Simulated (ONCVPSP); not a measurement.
**Pseudopotential generation for Cm: ONCV, PBE**

Aim: build the potential from the settings below, then test how well it stands in for the atom: other configurations, scattering, ghost states and the plane-wave cutoff that it needs.

Method: ONCVPSP 4.0.1.1 (patched build), PBE, scalar-relativistic.

## 1. The design

Typed settings, in words:

| Property | Result |
| --- | --- |
| element | curium (Cm, Z = 96) |
| type | optimised norm-conserving Vanderbilt (ONCV) |
| frozen core | [Xe] 4f14 5d10 |
| valence charge | 18 |
| reference configuration | 5f7 6s2 6p6 6d1 7s1.75 (charge +0.25) |
| partial waves | 6s+7s: rc 2.40 bohr, ncon 4, nbas 8, qcut 5.3 1/bohr, 2 projectors; 6p: rc 1.75 bohr, ncon 4, nbas 9, qcut 5.4 1/bohr, 2 projectors, debl 3.1 Ha; 6d: rc 2.75 bohr, ncon 4, nbas 7, qcut 4.1 1/bohr, 1 projector; 5f: rc 1.40 bohr, ncon 5, nbas 10, qcut 14.4 1/bohr, local |
| local potential | the f channel |
| core correction | Teter function, fcfact 5, rcfact 1.05 |

The nodes and maxima of the atom's own shells, from an earlier all-electron run, set the scale for the radii.

All-electron outer shells of the reference configuration (PBE, scalar-relativistic, ld1.x):

```csv
shell,level (eV),outermost node (bohr),outermost maximum (bohr)
5d,-122.53,0.40,0.73
6s,-57.54,0.72,1.23
6p,-27.44,0.82,1.49
5f,-8.29,0.40,0.91
7s,-5.80,1.60,3.19
6d,-3.36,0.98,2.22
7p,-2.12,2.05,4.59
```

## 2. Generating the potential

File Cm.dat:

```
# ATOM AND REFERENCE CONFIGURATION
# atsym  z   nc   nv     iexc    psfile
  Cm 96.00   13    5        4      upf
#
#   n    l    f
    1    0    2.00
    2    0    2.00
    2    1    6.00
    3    0    2.00
    3    1    6.00
    3    2   10.00
    4    0    2.00
    4    1    6.00
    4    2   10.00
    4    3   14.00
    5    0    2.00
    5    1    6.00
    5    2   10.00
    5    3    7.00
    6    0    2.00
    6    1    6.00
    6    2    1.00
    7    0    1.75
#
# PSEUDOPOTENTIAL AND OPTIMIZATION
# lmax
    3
#
#   l,   rc,      ep,       ncon, nbas, qcut
    0    2.40    0.00    4    8    5.30
    1    1.75    0.00    4    9    5.40
    2    2.75    0.00    4    7    4.10
    3    1.40    0.00    5   10   14.40
#
# LOCAL POTENTIAL
# lloc, lpopt,  rc(5),   dvloc0
    3    5    1.40    0.00
#
# VANDERBILT-KLEINMAN-BYLANDER PROJECTORs
# l, nproj, debl
    0    2    3.60
    1    2    3.10
    2    1    2.10
    3    0    0.40
#
# MODEL CORE CHARGE
# icmod, fcfact, rcfact
    3    5.00    1.05
#
# LOG DERIVATIVE ANALYSIS
# epsh1, epsh2, depsh
   -4.00    5.00    0.02
#
# OUTPUT GRID
# rlmax, drl
    6.00    0.01
#
# TEST CONFIGURATIONS
# ncnf
    4
# nvcnf
#   n    l    f
    5
    5    3    7.00
    6    0    2.00
    6    1    6.00
    6    2    1.00
    7    0    2.00
#
    5
    5    3    7.00
    6    0    2.00
    6    1    6.00
    6    2    1.00
    7    0    1.00
#
    5
    5    3    7.00
    6    0    2.00
    6    1    6.00
    6    2    1.00
    7    0    0.00
#
    5
    5    3    7.00
    6    0    1.00
    6    1    6.00
    6    2    1.00
    7    0    2.00
#
```

Launch:

```bash
$ oncvpsp.x < Cm.dat > Cm.out
```

The output, Cm.out (without the consistency checks and plot data):

```text
ONCVPSP  (Optimized Norm-Conservinng Vanderbilt PSeudopotential)
scalar-relativistic version 4.0.1.1, modified

#   n    l    f        energy (Ha)
    1    0    2.00    -4.7401994E+03
    2    0    2.00    -9.0115084E+02
    2    1    6.00    -7.3594132E+02
    3    0    2.00    -2.3077377E+02
    3    1    6.00    -1.8542205E+02
    3    2   10.00    -1.4888731E+02
    4    0    2.00    -6.0409740E+01
    4    1    6.00    -4.5636431E+01
    4    2   10.00    -3.1741067E+01
    4    3   14.00    -1.7338299E+01
    5    0    2.00    -1.3810777E+01
    5    1    6.00    -9.1498122E+00
    5    2   10.00    -4.5028903E+00
    5    3    7.00    -3.0450784E-01
    6    0    2.00    -2.1146346E+00
    6    1    6.00    -1.0084573E+00
    6    2    1.00    -1.2360901E-01
    7    0    1.75    -2.1299103E-01

Reference configufation results
  iterations    28
  all-electron total energy (Ha)   -3.12256087D+04

Begin loop to  construct optimized pseudo wave functions
and semi-local pseudopoentials for all angular momenta

Calculating optimized projector #   1

 for l=   0

    Fraction of norm inside rc  0.981017
    Optimizing pswf for qcut=   5.30 a_B^-1,  ecut=  14.07 Ha
    Residual kinetic energy error=  1.36D-06 Ha

    Energy error per electron        Cutoff
         Ha          eV             Ha
         0.01000     0.27211        6.16
         0.00100     0.02721        9.17
         0.00010     0.00272       11.14
         0.00001     0.00027       12.86

Calculating optimized projector #   2

 for l=   0

    Fraction of norm inside rc  0.116389
    Optimizing pswf for qcut=   5.30 a_B^-1,  ecut=  14.07 Ha
    Residual kinetic energy error=  4.35D-06 Ha

    Energy error per electron        Cutoff
         Ha          eV             Ha
         0.01000     0.27211        3.56
         0.00100     0.02721        9.02
         0.00010     0.00272       11.42
         0.00001     0.00027       13.66

   Wellstate for l =  1  n =  8
     eigenvalue =   2.0915
     asymptotic potential =   2.5915
     half-point radius =  3.5308

Calculating optimized projector #   1

 for l=   1

    Fraction of norm inside rc  0.598951
    Optimizing pswf for qcut=   5.41 a_B^-1,  ecut=  14.61 Ha
    Residual kinetic energy error=  8.55D-04 Ha

    Energy error per electron        Cutoff
         Ha          eV             Ha
         0.01000     0.27211       10.38
         0.00100     0.02721       14.46
         0.00010     0.00272       71.42
         0.00001     0.00027       90.34

Calculating optimized projector #   2

 for l=   1

    Fraction of norm inside rc  0.080633
    Optimizing pswf for qcut=   5.41 a_B^-1,  ecut=  14.61 Ha
    Residual kinetic energy error=  1.68D-03 Ha

    Energy error per electron        Cutoff
         Ha          eV             Ha
         0.01000     0.27211       11.22
         0.00100     0.02721       15.98
         0.00010     0.00272       40.47
         0.00001     0.00027       88.41

Calculating optimized projector #   1

 for l=   2

    Fraction of norm inside rc  0.483466
    Optimizing pswf for qcut=   4.11 a_B^-1,  ecut=   8.43 Ha
    Residual kinetic energy error=  5.16D-06 Ha

    Energy error per electron        Cutoff
         Ha          eV             Ha
         0.01000     0.27211        4.10
         0.00100     0.02721        5.71
         0.00010     0.00272        6.96
         0.00001     0.00027        8.33

Calculating optimized projector #   1

 for l=   3

    Fraction of norm inside rc  0.700098
    Optimizing pswf for qcut=  14.41 a_B^-1,  ecut= 103.82 Ha
    Residual kinetic energy error=  9.99D-09 Ha

    Energy error per electron        Cutoff
         Ha          eV             Ha
         0.01000     0.27211       54.84
         0.00100     0.02721       66.70
         0.00010     0.00272       77.04
         0.00001     0.00027       85.46

Construct Vanderbilt / Kleinmman-Bylander projectors

B matrix Hermiticity error, ll=   0
   1   2    2.1614E-04

  Orthonormal projector coefficients  1.7703E+01  1.2423E+00

B matrix Hermiticity error, ll=   1
   1   2   -4.1691E-04

  Orthonormal projector coefficients  1.5411E+01  1.6830E+00

Model core correction analysis
  based on d2Exc/dn_idn_j

d2excae - all-electron derivatives

   -1.574643D-02   -1.538031D-02   -1.148835D-02   -4.088512D-03
   -2.069904D-03
   -1.538014D-02   -2.236417D-02   -1.768566D-02   -4.612346D-03
   -1.425549D-03
   -1.148815D-02   -1.768561D-02   -1.991033D-02   -9.547853D-03
   -3.394292D-03
   -4.088335D-03   -4.612206D-03   -9.547660D-03   -1.724274D-02
   -1.791389D-02
   -2.069514D-03   -1.425276D-03   -3.393283D-03   -1.791141D-02
   -2.505017D-02

d2excps - pseudofunction derivatives with no core correction

   -2.988183D-02   -2.573613D-02   -1.532643D-02   -4.715512D-03
   -2.921842D-03
   -2.573552D-02   -2.771655D-02   -1.773744D-02   -4.953497D-03
   -2.113016D-03
   -1.532641D-02   -1.773730D-02   -2.091670D-02   -9.872909D-03
   -3.451418D-03
   -4.715359D-03   -4.953363D-03   -9.872743D-03   -1.723872D-02
   -1.796812D-02
   -2.921503D-03   -2.112216D-03   -3.450398D-03   -1.796564D-02
   -2.512845D-02

rms 2nd derivative error    4.368345E-03

rmatch, rhocmatch    1.0577    9.5185

Teter function model core charge with specified parameters

d2excps - pseudofunction derivatives with core correction

   -2.364247D-02   -2.120094D-02   -1.446895D-02   -4.641012D-03
   -2.487606D-03
   -2.120097D-02   -2.161953D-02   -1.723211D-02   -4.931012D-03
   -1.513823D-03
   -1.446879D-02   -1.723196D-02   -2.099065D-02   -9.914540D-03
   -3.386224D-03
   -4.640845D-03   -4.930877D-03   -9.914371D-03   -1.725129D-02
   -1.796121D-02
   -2.487232D-03   -1.513550D-03   -3.385206D-03   -1.795873D-02
   -2.507077D-02

rms 2nd derivative error    2.461406E-03

Pseudoatom total energy  -96.271093

Diagnostic tests using Vanderbilt-Kleinman-Bylander pseudopotentials
  1 or more projectors used as specified by nproj input data

   l    rcore       rmatch      e in        delta e   norm test  slope test

   0   2.4004725   2.4733561  -2.1146346   0.0000013   1.0001875   1.0001740
   0   2.4004725   2.4733561  -0.2129910   0.0000010   1.0000238   1.0000189

   1   1.7587404   1.8121396  -1.0084573  -0.0000046   1.0001664   1.0001917
   1   1.7587404   1.8121396   2.0915427   0.0000277   1.0004147   1.0004147

   2   2.7545477   2.8381817  -0.1236090   0.0000002   1.0000008   1.0000021

   3   1.4011301   1.4436715  -0.3045078   0.0000073   1.0000047   0.9999907

 Testing for bound ghosts
   n   l    E NL Schr. Eq   E Basis Diag.   E Cutoff

       0                      -10.113496     46.10  WARNING - GHOST(-)
   1   0       -2.114633       -2.114592     46.10
   2   0       -0.212990       -0.202559     46.10

       1                       -2.330560    127.61  WARNING - GHOST(-)
   2   1       -1.008462       -1.008193    127.61

       2                       -1.676185     24.18  WARNING - GHOST(-)
   3   2       -0.123609       -0.121264     24.18

 Testing for highly-localized positive-energy ghosts
       l    <radius>/rc     E Basis Diag.   E Cutoff

Test configuration 0

   n   l     f        eae           eps        diff
   1   0  2.0000-4740.19943388
   2   0  2.0000 -901.15083590
   2   1  6.0000 -735.94132474
   3   0  2.0000 -230.77377491
   3   1  6.0000 -185.42205296
   3   2 10.0000 -148.88730657
   4   0  2.0000  -60.40973958
   4   1  6.0000  -45.63643112
   4   2 10.0000  -31.74106678
   4   3 14.0000  -17.33829941
   5   0  2.0000  -13.81077724
   5   1  6.0000   -9.14981219
   5   2 10.0000   -4.50289031
   5   3  7.0000   -0.30450784   -0.30450056    7.28D-06
   6   0  2.0000   -2.11463463   -2.11463330    1.33D-06
   6   1  6.0000   -1.00845726   -1.00846184   -4.58D-06
   6   2  1.0000   -0.12360901   -0.12360882    1.88D-07
   7   0  1.7500   -0.21299103   -0.21299007    9.63D-07

    Total energies and differences
      AE_ref= -3.12256087D+04  AE_tst= -3.12256087D+04  dif=  0.00D+00
      PS_ref= -9.62710929D+01  PS_tst= -9.62710929D+01  dif=  8.53D-14
      PSP excitation error= -8.53D-14

Test configuration 1

   n   l     f        eae           eps        diff
   1   0  2.0000-4740.14456048
   2   0  2.0000 -901.09617575
   2   1  6.0000 -735.88666350
   3   0  2.0000 -230.71916130
   3   1  6.0000 -185.36743884
   3   2 10.0000 -148.83270103
   4   0  2.0000  -60.35510509
   4   1  6.0000  -45.58179679
   4   2 10.0000  -31.68643659
   4   3 14.0000  -17.28367390
   5   0  2.0000  -13.75614870
   5   1  6.0000   -9.09517914
   5   2 10.0000   -4.44826456
   5   3  7.0000   -0.24988151   -0.24973709    1.44D-04
   6   0  2.0000   -2.05989006   -2.05976817    1.22D-04
   6   1  6.0000   -0.95364642   -0.95369698   -5.06D-05
   6   2  1.0000   -0.07374954   -0.07378055   -3.10D-05
   7   0  2.0000   -0.16635620   -0.16634327    1.29D-05

    Total energies and differences
      AE_ref= -3.12256087D+04  AE_tst= -3.12256561D+04  dif= -4.73D-02
      PS_ref= -9.62710929D+01  PS_tst= -9.63184667D+01  dif= -4.74D-02
      PSP excitation error=  2.86D-05

Test configuration 2

   n   l     f        eae           eps        diff
   1   0  2.0000-4740.38169311
   2   0  2.0000 -901.33230017
   2   1  6.0000 -736.12279464
   3   0  2.0000 -230.95495246
   3   1  6.0000 -185.60323064
   3   2 10.0000 -149.06846491
   4   0  2.0000  -60.59098764
   4   1  6.0000  -45.81767896
   4   2 10.0000  -31.92229946
   4   3 14.0000  -17.51950372
   5   0  2.0000  -13.99198447
   5   1  6.0000   -9.33104959
   5   2 10.0000   -4.68413929
   5   3  7.0000   -0.48560175   -0.48608849   -4.87D-04
   6   0  2.0000   -2.29636862   -2.29675364   -3.85D-04
   6   1  6.0000   -1.18986085   -1.18971020    1.51D-04
   6   2  1.0000   -0.28776700   -0.28763500    1.32D-04
   7   0  1.0000   -0.36333840   -0.36337864   -4.02D-05

    Total energies and differences
      AE_ref= -3.12256087D+04  AE_tst= -3.12253936D+04  dif=  2.15D-01
      PS_ref= -9.62710929D+01  PS_tst= -9.60558369D+01  dif=  2.15D-01
      PSP excitation error= -1.40D-04

Test configuration 3

   n   l     f        eae           eps        diff
   1   0  2.0000-4740.65808961
   2   0  2.0000 -901.60723908
   2   1  6.0000 -736.39774501
   3   0  2.0000 -231.22917734
   3   1  6.0000 -185.87745222
   3   2 10.0000 -149.34267322
   4   0  2.0000  -60.86531688
   4   1  6.0000  -46.09200579
   4   2 10.0000  -32.19659781
   4   3 14.0000  -17.79373307
   5   0  2.0000  -14.26617465
   5   1  6.0000   -9.60530148
   5   2 10.0000   -4.95844782
   5   3  7.0000   -0.75912381   -0.76054639   -1.42D-03
   6   0  2.0000   -2.57127841   -2.57233983   -1.06D-03
   6   1  6.0000   -1.46269050   -1.46230049    3.90D-04
   6   2  1.0000   -0.53375787   -0.53335329    4.05D-04

    Total energies and differences
      AE_ref= -3.12256087D+04  AE_tst= -3.12249220D+04  dif=  6.87D-01
      PS_ref= -9.62710929D+01  PS_tst= -9.55839349D+01  dif=  6.87D-01
      PSP excitation error= -4.78D-04

Test configuration 4

   n   l     f        eae           eps        diff
   1   0  2.0000-4740.60489315
   2   0  2.0000 -901.54486250
   2   1  6.0000 -736.33549997
   3   0  2.0000 -231.16057648
   3   1  6.0000 -185.80881464
   3   2 10.0000 -149.27412761
   4   0  2.0000  -60.79726181
   4   1  6.0000  -46.02393212
   4   2 10.0000  -32.12832788
   4   3 14.0000  -17.72484799
   5   0  2.0000  -14.19616601
   5   1  6.0000   -9.53532142
   5   2 10.0000   -4.88650618
   5   3  7.0000   -0.66402406   -0.67636289   -1.23D-02
   6   0  1.0000   -2.46662362   -2.48034209   -1.37D-02
   6   1  6.0000   -1.33103741   -1.33101864    1.88D-05
   6   2  1.0000   -0.36548087   -0.36357939    1.90D-03
   7   0  2.0000   -0.41077256   -0.41147938   -7.07D-04

    Total energies and differences
      AE_ref= -3.12256087D+04  AE_tst= -3.12234017D+04  dif=  2.21D+00
      PS_ref= -9.62710929D+01  PS_tst= -9.40552604D+01  dif=  2.22D+00
      PSP excitation error= -8.78D-03
```

Run time: 6.5 s. Hardware: 1 thread of Neoverse-V1, shared host.

Partial waves on a coarse radial grid (AE all-electron, PS pseudo):

```
r (bohr)    6s AE   6s PS
   0.138  -0.1141  0.1406
   0.275   0.3118  0.2806
   0.413  -0.4180  0.4210
   0.550  -0.5416  0.5556
   0.688  -0.1082  0.6798
   0.825   0.4152  0.7838
   0.963   0.7997  0.8608
   1.100   0.9977  0.9033
   1.238   1.0493  0.9090
   1.375   1.0048  0.8790
   1.513   0.9070  0.8181
   1.650   0.7879  0.7353
   1.788   0.6648  0.6393
   1.925   0.5503  0.5405
   2.062   0.4487  0.4460
   2.200   0.3609  0.3605
   2.338   0.2876  0.2875
   2.475   0.2279  0.2279
   2.613   0.1792  0.1792
   2.750   0.1405  0.1405
   2.888   0.1096  0.1095
   3.025   0.0853  0.0853
   3.162   0.0662  0.0662
   3.300   0.0512  0.0512
   3.438   0.0395  0.0395
   3.575   0.0305  0.0305
```

Densities times 4π (e/bohr³); a dash where the program caps the true core:

```
r (bohr)  pseudo valence  true core  model core
   0.138           2.283          –       45.32
   0.413           6.208          –       30.55
   0.688           14.03          –       13.45
   0.963           11.07      17.45       3.552
   1.238            7.04      2.868       0.456
   1.513           4.254     0.4407      0.0125
   1.788           2.253    0.06751    0.000848
   2.062           1.136    0.01054   0.0002198
   2.338          0.5854   0.001649   3.104e-05
   2.613          0.3259  0.0002634   1.516e-05
   2.888          0.1981  4.267e-05   2.745e-06
   3.162          0.1302  7.051e-06   1.976e-06
   3.438         0.08992   1.19e-06           0
```

## 3. Transferability, from the output's test configurations

The tests as a table, with energies relative to 5f7 6s2 6p6 6d1 7s1.75.

```csv
valence configuration,charge,ΔE all-electron (eV),error AE − PS (meV)
5f7 6s2 6p6 6d1 7s2,0,-1.288,+0.8
5f7 6s2 6p6 6d1 7s1,+1,5.854,-3.8
5f7 6s2 6p6 6d1 7s0,+2,18.686,-13
5f7 6s1 6p6 6d1 7s2,+1,60.057,-239
```

## 4. Logarithmic derivatives

Taken from the files of the generation run. The phase is arctan(r·R′/R) of the radial function R, unwrapped, with energies in Ha. A pole is an energy at which the radial function vanishes at the test radius. The pseudo phase is shifted by a multiple of π to meet the all-electron one at the reference energy. Levels narrower than the energy grid can be missing from the poles. The last column is the largest difference on the grid between −0.5 and +0.5 Ha.

```tsv
channel	radius (bohr)	reference (Ha)	poles AE	poles PS	window around the reference with phases within 0.05 rad (Ha)	largest difference near zero (rad)
s	2.43	-0.21	-2.01, 2.60	-2.01, 2.49	below 3.4	0.001
p	1.78	-1.01	0.96	-2.33, 0.96	-2.2 to 4.9	0.000
d	2.79	-0.12	0.49, 4.01	-1.66, 0.49, 3.78	-1.7 to 1.6	0.001
f	1.42	-0.30	1.08	1.09	below 3.9	0.001
```

Phases (rad) along the scan:

```
E (Ha)    s AE    s PS    d AE    d PS
 -3.98   1.365   1.365   1.421   4.562
 -3.50   1.336   1.336   1.408   4.549
 -3.02   1.286   1.285   1.392   4.533
 -2.54   1.121   1.121   1.370   4.511
 -2.06  -1.498  -1.498   1.339   4.479
 -1.58  -1.779  -1.779   1.288   1.294
 -1.10  -1.907  -1.907   1.184   1.185
 -0.62  -2.112  -2.112   0.828   0.829
 -0.14  -2.699  -2.699  -0.956  -0.956
  0.34  -3.886  -3.887  -1.507  -1.507
  0.82  -4.365  -4.367  -1.688  -1.689
  1.30  -4.535  -4.538  -1.914  -1.924
  1.78  -4.623  -4.627  -2.976  -3.133
  2.26  -4.680  -4.688  -4.315  -4.359
  2.74  -4.725  -4.740  -4.542  -4.564
  3.22  -4.768  -4.801  -4.631  -4.649
  3.70  -4.816  -4.918  -4.685  -4.704
  4.18  -4.883  -5.847  -4.727  -4.753
  4.66  -5.011  -7.651  -4.770  -4.814
```

## 5. Plane-wave cutoff and ghosts

From the same output: the cutoffs (Ha) at which the residual kinetic energy of the hardest occupied pseudo-wave falls to 1 and 0.1 mHa per electron are 67 Ha and 77 Ha.

The program's own ghost test: GHOST(-) flagged for s at -275.2 eV, p at -63.4 eV, d at -45.6 eV; no localised positive-energy state flagged.

Cutoff (Ha) at which the first wave of each channel reaches a given error (Ha per electron):

```
  error     s     p    d     f
1.0e-02   6.2  10.4  4.1  54.8
3.2e-03   8.0  12.4  4.9  61.2
1.0e-03   9.2  14.5  5.7  66.7
3.2e-04  10.3  27.7  6.4  72.3
1.0e-04  11.1  71.4  7.0  77.0
3.2e-05  12.0  84.1  7.6  81.4
1.0e-05  12.9  90.3  8.3  85.5
```

## 6. Outcome

```
                                                quantity                                            value
  cutoffs for 1 and 0.1 mHa per electron, occupied waves                                  67 Ha and 77 Ha
                                            bound ghosts  s at -275.20 eV, p at -63.42 eV, d at -45.61 eV
                                          GHOST(+) flags                               none at low energy
                            largest test error (AE − PS)                -239 meV, for 5f7 6s1 6p6 6d1 7s2
largest phase difference near zero energy, channels read                                        0.001 rad
 rms error of d²Exc/dn², without and with the model core                                4.37 and 2.46 mHa
```

What this shows: It has a bound ghost (s, p, d), a state that the atom doesn't have, and that rules the file out. By total energies transferability is poor: the largest error is 239 meV on 60.1 eV, for 5f7 6s1 6p6 6d1 7s2. That test lies far up in energy; among those under 40 eV, nearer to bonding, the largest error is 13 meV. It counts as very hard, with 67 Ha needed at the looser tolerance. At the looser tolerance the 5f wave is the slowest; 6p needs 14 Ha. Near zero energy the phases of the channels with partial waves agree within 0.001 rad. The pseudo curves have poles with no partner nearby in the atom's: p at -2.33 Ha, d at -1.66 Ha. These are tests on the free atom; a crystal test is still owed.
